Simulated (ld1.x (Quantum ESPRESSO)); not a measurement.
# Pseudopotential generation for francium: PAW, PBEsol

Do these settings give a usable potential? It is generated, then checked for transferability, scattering, ghosts and hardness.

Program: ld1.x (Quantum ESPRESSO) 7.5. Reference atom: PBEsol, scalar-relativistic, spherical and spin-unpolarised. All values are calculated.

### Step 1. Starting point

Typed settings, in words:

* element: francium (Fr, Z = 87)
* type: PAW
* frozen core: [Xe] 4f14 5d10
* valence charge: 9
* reference configuration: 6s2 6p6 7s1 7p0
* partial waves: 6s (bound): rcut 2.25, rcutus 2.60 bohr; 7s (bound): rcut 2.25, rcutus 2.60 bohr; 6p (bound): rcut 2.95, rcutus 3.50 bohr; 7p (bound, empty): rcut 2.95, rcutus 3.50 bohr; 6d channel at 0.05 Ry: rcut 2.65, rcutus 3.00 bohr; 6d channel at 1.6 Ry: rcut 2.65, rcutus 3.00 bohr
* local potential: all-electron potential smoothed inside 3.40 bohr (lloc = -1)
* core correction: Bessel-smoothed model core inside 1.45 bohr
* augmentation charge: BESSEL, radius 1.65 bohr

The outer shells as boxes (Hund's rule for the drawing; the calculation is spin-unpolarised):

```
[Xe] core
4f [↑↓][↑↓][↑↓][↑↓][↑↓][↑↓][↑↓]
5d [↑↓][↑↓][↑↓][↑↓][↑↓]
6s [↑↓]
6p [↑↓][↑↓][↑↓]
7s [↑ ]
7p [  ][  ][  ]
```

The nodes and maxima of the atom's own shells, from an earlier all-electron run, set the scale for the radii.

All-electron outer shells of the reference configuration (PBEsol, scalar-relativistic, ld1.x):

```tsv
shell	level (eV)	outermost node (bohr)	outermost maximum (bohr)
5d	-57.61	0.47	0.90
6s	-28.53	0.88	1.58
6p	-12.24	1.01	1.93
7s	-2.17	2.12	4.58
7p	-0.58	2.81	6.92
6d	-0.21	1.29	4.75
```

### Step 2. The generation run

Contents of Fr.in:

```
 &input
   title='Fr', zed=87., rel=1, dft='PBESOL', iswitch=3,
   config='[Rn] 6d-2 7s1 7p0',
   nld=3, rlderiv=3.80, eminld=-4.0, emaxld=5.0, deld=0.02
 /
 &inputp
   pseudotype=3, lpaw=.true., tm=.true., lloc=-1, rcloc=3.40,
   nlcc=.true., new_core_ps=.true., rcore=1.45,
   which_augfun='BESSEL', rmatch_augfun=1.65,
   file_pseudopw='Fr.UPF', file_wfcaegen='ae.wfc', file_wfcncgen='nc.wfc', file_beta='beta', file_chi='chi', file_wfcusgen='us.wfc'
 /
6
6S  1  0   2.00   0.00  2.25  2.60  0.0
7S  2  0   1.00   0.00  2.25  2.60  0.0
6P  2  1   6.00   0.00  2.95  3.50  0.0
7P  3  1   0.00   0.00  2.95  3.50  0.0
6D  3  2  -2.00   0.05  2.65  3.00  0.0
6D  3  2  -2.00   1.60  2.65  3.00  0.0
 &test
   configts(1)='6s2 6p6 7s1 7p0'
 /
```

Run with:

```console
$ ld1.x < Fr.in > Fr.out
```

What the program wrote to Fr.out (without the banner and most projector matrices):

```text
     Program LD1 v.7.5
     --------------------------- All-electron run ----------------------------

     Fr
     scalar relativistic calculation

     atomic number is 87.00
     dft =PBESOL   lsd =0 sic =0 latt =0  beta=0.20 tr2=1.0E-14
     Exchange-correlation= PBESOL
                           (   1   4  10   8   0   0   0)
     mesh =1287 r(mesh) = 100.39294 a.u. xmin = -7.00 dx = 0.01250
     1 Ry =  13.60569312 eV, c = 137.03599908

     n l     nl                  e(Ry)          e(Ha)          e(eV)
     1 0     1S 1( 2.00)     -7451.7840     -3725.8920   -101386.6864
     2 0     2S 1( 2.00)     -1363.2261      -681.6130    -18547.6355
     2 1     2P 1( 6.00)     -1151.9427      -575.9714    -15672.9794
     3 0     3S 1( 2.00)      -336.2541      -168.1271     -4574.9704
     3 1     3P 1( 6.00)      -276.7403      -138.3701     -3765.2434
     4 0     4S 1( 2.00)       -81.3250       -40.6625     -1106.4828
     4 1     4P 1( 6.00)       -61.8541       -30.9270      -841.5672
     3 2     3D 1(10.00)      -220.7586      -110.3793     -3003.5732
     5 0     5S 1( 2.00)       -16.3012        -8.1506      -221.7893
     5 1     5P 1( 6.00)       -10.5473        -5.2736      -143.5033
     4 2     4D 1(10.00)       -40.8050       -20.4025      -555.1806
     6 0     6S 1( 2.00)        -2.0971        -1.0486       -28.5326
     5 2     5D 1(10.00)        -4.2346        -2.1173       -57.6147
     4 3     4F 1(14.00)       -17.9501        -8.9751      -244.2237
     6 1     6P 1( 6.00)        -0.8999        -0.4500       -12.2441
     7 0     7S 1( 1.00)        -0.1595        -0.0797        -2.1695
     7 1     7P 1( 0.00)        -0.0427        -0.0213        -0.5806

     final scf error:  6.1E-15 reached in  26 iterations

     Etot =  -48504.842411 Ry,  -24252.421205 Ha, -659942.000820 eV

     Ekin =   55887.821564 Ry,   27943.910782 Ha,  760392.549514 eV
     Encl = -121898.594603 Ry,  -60949.297301 Ha,-1658514.870292 eV
     Eh   =   18349.376926 Ry,    9174.688463 Ha,  249655.991458 eV
     Exc  =    -843.446298 Ry,    -421.723149 Ha,  -11475.671500 eV

     normalization and overlap integrals

     s(1S/1S) =  1.000000  <r> =   0.0148  <r2> =    0.0003  r(max) =   0.0090
     s(2S/2S) =  1.000000  <r> =   0.0622  <r2> =    0.0046  r(max) =   0.0528
     s(2P/2P) =  1.000000  <r> =   0.0572  <r2> =    0.0040  r(max) =   0.0443
     s(3S/3S) =  1.000000  <r> =   0.1605  <r2> =    0.0295  r(max) =   0.1491
     s(3P/3P) =  1.000000  <r> =   0.1635  <r2> =    0.0310  r(max) =   0.1491
     s(4S/4S) =  1.000000  <r> =   0.3502  <r2> =    0.1383  r(max) =   0.3317
     s(4P/4P) =  1.000000  <r> =   0.3752  <r2> =    0.1598  r(max) =   0.3531
     s(3D/3D) =  1.000000  <r> =   0.1484  <r2> =    0.0258  r(max) =   0.1220
     s(5S/5S) =  1.000000  <r> =   0.7495  <r2> =    0.6281  r(max) =   0.7023
     s(5P/5P) =  1.000000  <r> =   0.8475  <r2> =    0.8071  r(max) =   0.7859
     s(4D/4D) =  1.000000  <r> =   0.3915  <r2> =    0.1765  r(max) =   0.3576
     s(6S/6S) =  1.000000  <r> =   1.7607  <r2> =    3.4774  r(max) =   1.5826
     s(5D/5D) =  1.000000  <r> =   1.0345  <r2> =    1.2223  r(max) =   0.9018
     s(4F/4F) =  1.000000  <r> =   0.3972  <r2> =    0.1864  r(max) =   0.3156
     s(6P/6P) =  1.000000  <r> =   2.2575  <r2> =    5.7904  r(max) =   1.9330
     s(7S/7S) =  1.000000  <r> =   5.4863  <r2> =   34.3254  r(max) =   4.5795
     s(7P/7P) =  1.000000  <r> =   8.4940  <r2> =   83.0219  r(max) =   6.9178

     ------------------------ End of All-electron run ------------------------

     --------------------- Generating PAW atomic setup --------------------

      Generating local potential from pseudized AE potential:
      Matching radius rcloc =   3.4000

      Local pseudo, rcloc= 3.435 Estimated cut-off energy=     2.13 Ry

      Computing core charge for nlcc:

       r > 1.45 : true rho core
      Core charge pseudized with two Bessel functions
      Integrated core pseudo-charge :  21.03
      Wfc-us  6S rcutus= 2.609  Estimated cut-off energy=     7.95 Ry
      Wfc-us  7S rcutus= 2.609  Estimated cut-off energy=    15.57 Ry
      Wfc-us  6P rcutus= 3.522  Estimated cut-off energy=     6.86 Ry
      Wfc-us  7P rcutus= 3.522  Estimated cut-off energy=    12.58 Ry
      Wfc-us  6D rcutus= 3.032  Estimated cut-off energy=    11.90 Ry
      Wfc-us  6D rcutus= 3.032  Estimated cut-off energy=    16.87 Ry

     Required augmentation: BESSEL   radius:    1.650000
     Suggested rho cutoff for augmentation:  35.87 Ry

     Estimated PAW energy = -873.109665 Ryd

     The PAW screened D coefficients
     1.46717     0.55839     0.00000     0.00000     0.00000     0.00000
     0.55839     0.17034     0.00000     0.00000     0.00000     0.00000
     0.00000     0.00000    -0.18980     0.09133     0.00000     0.00000
     0.00000     0.00000     0.09133     0.00879     0.00000     0.00000
     0.00000     0.00000     0.00000     0.00000     0.02735     0.02613
     0.00000     0.00000     0.00000     0.00000     0.02613     0.02941

     The PAW descreened D coefficients (US)
    -1.02043    -0.39965     0.00000     0.00000     0.00000     0.00000
    -0.39965    -0.19865     0.00000     0.00000     0.00000     0.00000
     0.00000     0.00000     0.30437    -0.20493     0.00000     0.00000
     0.00000     0.00000    -0.20493    -0.20604     0.00000     0.00000
     0.00000     0.00000     0.00000     0.00000    -0.00581    -0.01776
     0.00000     0.00000     0.00000     0.00000    -0.01776    -0.03612

     ------------------- End of pseudopotential generation -------------------

     [... the all-electron block is printed once more ...]


     Computing logarithmic derivative in   3.82042
     Computing logarithmic derivative in   3.82042
     Computing the partial wave expansion
     R is outside the sphere for l=    0 j= 0.00
     R is outside the sphere for l=    0 j= 0.00
     R is outside the sphere for l=    1 j= 0.00
     R is outside the sphere for l=    1 j= 0.00
     R is outside the sphere for l=    2 j= 0.00
     R is outside the sphere for l=    2 j= 0.00

     ---------------------- Testing the pseudopotential ----------------------

     Fr
     scalar relativistic calculation

     atomic number is 87.00   valence charge is  9.00
     dft = SLA  PW   PSX  PSC   lsd =0 sic =0 latt =0  beta=0.20 tr2=1.0E-14
     mesh =1287 r(mesh) = 100.39294 xmin = -7.00 dx = 0.01250

     n l     nl             e AE (Ry)        e PS (Ry)    De AE-PS (Ry)
     1 0     6S   1( 2.00)       -2.09711       -2.09701       -0.00011
     2 1     6P   1( 6.00)       -0.89992       -0.89987       -0.00005
     2 0     7S   1( 1.00)       -0.15946       -0.15944       -0.00001
     3 1     7P   1( 0.00)       -0.04267       -0.04266       -0.00001

     eps = 4.8E-15  iter = 14

     Etot =  -48504.842411 Ry,  -24252.421205 Ha, -659942.000820 eV
     Etotps =  -873.109670 Ry,    -436.554835 Ha,  -11879.262227 eV

     Ekin =      86.110008 Ry,      43.055004 Ha,    1171.586345 eV
     Encl =    -146.323491 Ry,     -73.161746 Ha,   -1990.832522 eV
     Ehrt =      30.550649 Ry,      15.275325 Ha,     415.662757 eV
     Ecxc =    -843.446835 Ry,    -421.723418 Ha,  -11475.678806 eV
     (Ecc =     -44.652679 Ry,     -22.326339 Ha,    -607.530644 eV)

     ---------------------- End of pseudopotential test ----------------------
```

Wall time 1.9 s (1 thread of Intel Xeon 6975P-C, shared host). (Generation and the later configuration tests together.)

All-electron and pseudo partial waves u(r) = r·R(r), from the program's wave files:

| r (bohr) | 7p AE | 7p PS | 6s AE | 6s PS |
| --- | --- | --- | --- | --- |
| 0.175 | -0.0066 | 0.0096 | -0.0133 | 0.2524 |
| 0.350 | 0.0405 | 0.0371 | 0.1702 | 0.4898 |
| 0.525 | -0.0517 | 0.0786 | -0.4139 | 0.6986 |
| 0.700 | -0.0810 | 0.1281 | -0.4056 | 0.8680 |
| 0.875 | -0.0418 | 0.1787 | -0.0133 | 0.9905 |
| 1.050 | 0.0212 | 0.2237 | 0.4064 | 1.0629 |
| 1.225 | 0.0785 | 0.2571 | 0.7026 | 1.0863 |
| 1.400 | 0.1187 | 0.2750 | 0.8575 | 1.0653 |
| 1.575 | 0.1400 | 0.2757 | 0.9012 | 1.0079 |
| 1.750 | 0.1448 | 0.2598 | 0.8715 | 0.9239 |
| 1.925 | 0.1364 | 0.2298 | 0.7995 | 0.8238 |
| 2.100 | 0.1184 | 0.1897 | 0.7077 | 0.7177 |
| 2.275 | 0.0937 | 0.1439 | 0.6107 | 0.6136 |
| 2.450 | 0.0648 | 0.0965 | 0.5170 | 0.5174 |
| 2.625 | 0.0334 | 0.0509 | 0.4315 | 0.4315 |
| 2.800 | 0.0010 | 0.0089 | 0.3560 | 0.3560 |
| 2.975 | -0.0314 | -0.0288 | 0.2912 | 0.2912 |
| 3.150 | -0.0632 | -0.0628 | 0.2364 | 0.2364 |
| 3.325 | -0.0939 | -0.0939 | 0.1908 | 0.1908 |
| 3.500 | -0.1232 | -0.1232 | 0.1533 | 0.1533 |
| 3.675 | -0.1509 | -0.1509 | 0.1227 | 0.1227 |
| 3.850 | -0.1769 | -0.1769 | 0.0978 | 0.0978 |
| 4.025 | -0.2012 | -0.2012 | 0.0779 | 0.0779 |
| 4.200 | -0.2238 | -0.2238 | 0.0618 | 0.0618 |
| 4.375 | -0.2447 | -0.2447 | 0.0490 | 0.0490 |
| 4.550 | -0.2640 | -0.2640 | 0.0388 | 0.0388 |

### Step 3. Configuration tests

Contents of Fr.test.in:

```
 &input
   title='Fr', zed=87., rel=1, dft='PBESOL', iswitch=2,
   config='[Rn] 6d-2 7s1 7p0'
 /
 &test
   file_pseudo='Fr.UPF', nconf=6,
   configts(1)='6s2 6p6 7s1 7p0',
   configts(2)='6s2 6p6 7s0 7p0',
   configts(3)='6s2 6p6 7s0.5 7p0',
   configts(4)='6s2 6p6 7s0 7p1',
   configts(5)='6s2 6p5 7s1 7p0',
   configts(6)='6s1 6p6 7s1 7p0'
 /
```

Run with:

```console
$ ld1.x < Fr.test.in > Fr.test.out
```

Fr.test.out, the pseudopotential blocks:

```text
     ---------------------- Testing the pseudopotential ----------------------

     Fr
     scalar relativistic calculation

     atomic number is 87.00   valence charge is  9.00
     dft =SLA  PW   PSX  PSC   lsd =0 sic =0 latt =0  beta=0.20 tr2=1.0E-14
     mesh =1287 r(mesh) = 100.39294 xmin = -7.00 dx = 0.01250

     n l     nl             e AE (Ry)        e PS (Ry)    De AE-PS (Ry)
     1 0     6S   1( 2.00)       -2.09711       -2.09701       -0.00011
     2 1     6P   1( 6.00)       -0.89992       -0.89987       -0.00005
     2 0     7S   1( 1.00)       -0.15946       -0.15944       -0.00001
     3 1     7P   1( 0.00)       -0.04267       -0.04266       -0.00001

     eps = 3.7E-15  iter = 15

     Etot =  -48504.842411 Ry,  -24252.421205 Ha, -659942.000817 eV
     Etotps =  -873.109670 Ry,    -436.554835 Ha,  -11879.262229 eV

     Ekin =      86.110009 Ry,      43.055004 Ha,    1171.586353 eV
     Encl =    -146.323492 Ry,     -73.161746 Ha,   -1990.832535 eV
     Ehrt =      30.550649 Ry,      15.275325 Ha,     415.662760 eV
     Ecxc =    -843.446835 Ry,    -421.723418 Ha,  -11475.678807 eV
     (Ecc =     -44.652679 Ry,     -22.326339 Ha,    -607.530644 eV)

     ---------------------- End of pseudopotential test ----------------------
```

5 tests gave no usable energy difference (6s2 6p6 7s0 7p0; 6s2 6p6 7s0.5 7p0; 6s2 6p6 7s0 7p1; 6s2 6p5 7s1 7p0; others); the test run stopped with "negative rho".

### Step 4. Scattering by logarithmic derivatives

Taken from the files of the generation run. The phase is arctan(r·u′/u) with u = r·R, unwrapped, with energies in Ry. A pole is an energy at which the radial function vanishes at the test radius. The pseudo phase is shifted by a multiple of π to meet the all-electron one at the reference energy. Levels narrower than the energy grid can be missing from the poles. Left out: s, p, where the overlap operator is not positive , so their phases aren't trusted. The last column is the largest difference on the grid between −1 and +1 Ry.

```tsv
channel	radius (bohr)	reference (Ry)	poles AE	poles PS	window around the reference with phases within 0.05 rad (Ry)	largest difference near zero (rad)
d	3.82	0.05	0.80, 4.48	0.80, 4.35	the whole range	0.000
```

Phases (rad) along the scan:

```
E (Ry)    d AE    d PS
 -4.00   1.439   1.438
 -3.52   1.429   1.429
 -3.04   1.418   1.418
 -2.56   1.404   1.404
 -2.08   1.384   1.384
 -1.60   1.355   1.355
 -1.12   1.307   1.307
 -0.64   1.203   1.203
 -0.16   0.745   0.745
  0.32  -1.233  -1.233
  0.80  -1.571  -1.571
  1.28  -1.705  -1.705
  1.76  -1.873  -1.873
  2.24  -2.524  -2.529
  2.72  -4.217  -4.227
  3.20  -4.528  -4.535
  3.68  -4.629  -4.636
  4.16  -4.685  -4.694
  4.64  -4.726  -4.740
```

### Step 5. Cutoff and ghost test in a Bessel basis

This step uses the generator's waves and projectors in a separate script. Basis: spherical Bessel functions vanishing at 20 bohr, q² up to the cutoff; potential fixed at the reference.

No cutoffs are read. The overlap operator is not positive in s, p (lowest eigenvalue -28.294), so the test is not defined there. The ghost test is not conclusive.

### Step 6. Summary of results

```
                                                quantity                        value
                                                 cutoffs               not determined
                                            bound ghosts               not determined
                                     configuration tests  no usable energy difference
largest phase difference near zero energy, channels read                    0.000 rad
         lowest eigenvalue of the overlap (Bessel basis)                  -28.294 (p)
```

What this shows: The overlap operator is not positive definite in s, p, so a plane-wave run would break down once the basis is large enough. The test run broke off, so later configurations gave nothing; no test gave an energy difference. No cutoffs are read. Ghosts could not be judged. Near zero energy the phases of the channels with partial waves that could be evaluated agree within 0.001 rad. All of this concerns the isolated atom, not yet a solid.
